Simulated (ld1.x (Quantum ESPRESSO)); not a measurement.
# Mn: generating and testing a TM potential

Task: generate the file, and judge it by its errors in other configurations, its logarithmic derivatives, its ghosts and its cutoff.

Program: ld1.x (Quantum ESPRESSO) 7.5. Reference atom: LDA (PW92), scalar-relativistic, spherical and spin-unpolarised. All values are calculated.

### Step 1. The atom and the settings

Typed settings, in words:

* element: manganese (Mn, Z = 25)
* type: norm-conserving Troullier–Martins (Kleinman–Bylander form)
* frozen core: [Ar]
* valence charge: 7
* reference configuration: 3d5 4s2 4p0
* partial waves: 4p (bound, empty): rc 2.45 bohr; 3d (bound): rc 1.20 bohr; 4s (bound): rc 2.55 bohr
* local potential: the s channel
* core correction: not asked for

The outer shells as boxes (Hund's rule for the drawing; the calculation is spin-unpolarised):

```
[Ar] core
3d [↑ ][↑ ][↑ ][↑ ][↑ ]
4s [↑↓]
4p [  ][  ][  ]
```

### Step 2. The generation run

The input, Mn.in:

```
 &input
   title='Mn', zed=25., rel=1, dft='PW', iswitch=3,
   config='[Ar] 3d5 4s2 4p0',
   nld=3, rlderiv=2.75, eminld=-3.0, emaxld=5.0, deld=0.02
 /
 &inputp
   pseudotype=2, tm=.true., lloc=0,
   nlcc=.false.,
   file_pseudopw='Mn.UPF', file_wfcaegen='ae.wfc', file_wfcncgen='nc.wfc', file_beta='beta', file_chi='chi'
 /
3
4P  2  1   0.00   0.00  2.45  2.45  0.0
3D  3  2   5.00   0.00  1.20  1.20  0.0
4S  1  0   2.00   0.00  2.55  2.55  0.0
 &test
   configts(1)='3d5 4s2 4p0'
 /
```

Command:

```console
ld1.x < Mn.in > Mn.out
```

What the program wrote to Mn.out (without the banner and most projector matrices):

```text
     Program LD1 v.7.5
     --------------------------- All-electron run ----------------------------

     Mn
     scalar relativistic calculation

     atomic number is 25.00
     dft =PW   lsd =0 sic =0 latt =0  beta=0.20 tr2=1.0E-14
     Exchange-correlation= PW
                           (   1   4   0   0   0   0   0)
     mesh =1187 r(mesh) = 100.09544 a.u. xmin = -7.00 dx = 0.01250
     1 Ry =  13.60569312 eV, c = 137.03599908

     n l     nl                  e(Ry)          e(Ha)          e(eV)
     1 0     1S 1( 2.00)      -471.4646      -235.7323     -6414.6023
     2 0     2S 1( 2.00)       -54.5507       -27.2753      -742.1997
     2 1     2P 1( 6.00)       -46.2867       -23.1433      -629.7626
     3 0     3S 1( 2.00)        -6.2773        -3.1387       -85.4073
     3 1     3P 1( 6.00)        -4.0049        -2.0025       -54.4897
     3 2     3D 1( 5.00)        -0.5152        -0.2576        -7.0091
     4 0     4S 1( 2.00)        -0.3883        -0.1941        -5.2828
     4 1     4P 1( 0.00)        -0.1081        -0.0540        -1.4703

     final scf error:  1.7E-15 reached in  31 iterations

     Etot =   -2312.282994 Ry,   -1156.141497 Ha,  -31460.212834 eV

     Ekin =    2336.655913 Ry,    1168.327956 Ha,   31791.823283 eV
     Encl =   -5524.265963 Ry,   -2762.132982 Ha,  -75161.467427 eV
     Eh   =     974.776183 Ry,     487.388092 Ha,   13262.505612 eV
     Exc  =     -99.449127 Ry,     -49.724563 Ha,   -1353.074302 eV

     normalization and overlap integrals

     s(1S/1S) =  1.000000  <r> =   0.0610  <r2> =    0.0050  r(max) =   0.0400
     s(2S/2S) =  1.000000  <r> =   0.2801  <r2> =    0.0927  r(max) =   0.2331
     s(2P/2P) =  1.000000  <r> =   0.2474  <r2> =    0.0753  r(max) =   0.1885
     s(3S/3S) =  1.000000  <r> =   0.8532  <r2> =    0.8413  r(max) =   0.7361
     s(3P/3P) =  1.000000  <r> =   0.9054  <r2> =    0.9685  r(max) =   0.7547
     s(3D/3D) =  1.000000  <r> =   1.2224  <r2> =    2.0235  r(max) =   0.7547
     s(4S/4S) =  1.000000  <r> =   3.0688  <r2> =   10.9442  r(max) =   2.4747
     s(4P/4P) =  1.000000  <r> =   4.4068  <r2> =   23.2062  r(max) =   3.3825

     ------------------------ End of All-electron run ------------------------

     --------------------- Generating NC pseudopotential ---------------------

      Generating local pot.: lloc=0, matching radius rcloc =   2.5500

      Wfc   4P  rcut= 2.475  Using Troullier-Martins method

      Wfc   3D  rcut= 1.199  Using Troullier-Martins method

     ------------------- End of pseudopotential generation -------------------

     [... the all-electron block is printed once more ...]


     Computing logarithmic derivative in   2.75218
     Computing logarithmic derivative in   2.75218
     Computing the partial wave expansion
       no projector for channel:   0
     R is outside the sphere for l=    1 j= 0.00
     R is outside the sphere for l=    2 j= 0.00

     ---------------------- Testing the pseudopotential ----------------------

     Mn
     scalar relativistic calculation

     atomic number is 25.00   valence charge is  7.00
     dft =PW   lsd =0 sic =0 latt =0  beta=0.20 tr2=1.0E-14
     mesh =1187 r(mesh) = 100.09544 xmin = -7.00 dx = 0.01250

     n l     nl             e AE (Ry)        e PS (Ry)    De AE-PS (Ry)
     3 2     3D   1( 5.00)       -0.51516       -0.51516       -0.00000
     1 0     4S   1( 2.00)       -0.38828       -0.38828        0.00000
     2 1     4P   1( 0.00)       -0.10807       -0.10806       -0.00000

     eps = 1.5E-15  iter = 14

     Etot =   -2312.282994 Ry,   -1156.141497 Ha,  -31460.212834 eV
     Etotps =   -29.143109 Ry,     -14.571555 Ha,    -396.512200 eV

     Ekin =      55.373720 Ry,      27.686860 Ha,     753.397836 eV
     Encl =     -44.385347 Ry,     -22.192674 Ha,    -603.893412 eV
     Ehrt =      27.653782 Ry,      13.826891 Ha,     376.248876 eV
     Ecxc =      -6.019894 Ry,      -3.009947 Ha,     -81.904826 eV
     Epseu=     -61.765370 Ry,     -30.882685 Ha,    -840.360673 eV

     ---------------------- End of pseudopotential test ----------------------
```

It took 2.8 s on 1 thread of Neoverse-V1, shared host. (Generation and the later configuration tests together.)

All-electron and pseudo partial waves u(r) = r·R(r), from the program's wave files:

```tsv
r (bohr)	3d AE	3d PS	4s AE	4s PS
0.128	0.1018	0.0311	0.1149	0.0164
0.255	0.3650	0.2053	0.1203	0.0333
0.382	0.6151	0.5074	-0.0764	0.0518
0.510	0.7831	0.7872	-0.2288	0.0727
0.638	0.8664	0.9240	-0.2750	0.0969
0.765	0.8870	0.9315	-0.2356	0.1249
0.893	0.8682	0.8838	-0.1450	0.1581
1.020	0.8273	0.8292	-0.0326	0.1965
1.148	0.7750	0.7750	0.0849	0.2410
1.275	0.7187	0.7187	0.1950	0.2905
1.402	0.6619	0.6619	0.2932	0.3439
1.530	0.6066	0.6066	0.3780	0.3994
1.658	0.5543	0.5543	0.4482	0.4537
1.785	0.5059	0.5059	0.5040	0.5030
1.912	0.4613	0.4613	0.5472	0.5449
2.040	0.4200	0.4200	0.5793	0.5778
2.168	0.3823	0.3823	0.6015	0.6010
2.295	0.3482	0.3482	0.6151	0.6150
2.422	0.3171	0.3171	0.6213	0.6213
2.550	0.2886	0.2886	0.6215	0.6215
2.678	0.2626	0.2626	0.6166	0.6166
2.805	0.2392	0.2392	0.6076	0.6076
2.932	0.2179	0.2179	0.5951	0.5951
3.060	0.1984	0.1984	0.5798	0.5798
3.188	0.1806	0.1806	0.5624	0.5624
3.315	0.1646	0.1646	0.5434	0.5434
```

(Part 1 of 2 ends here.)
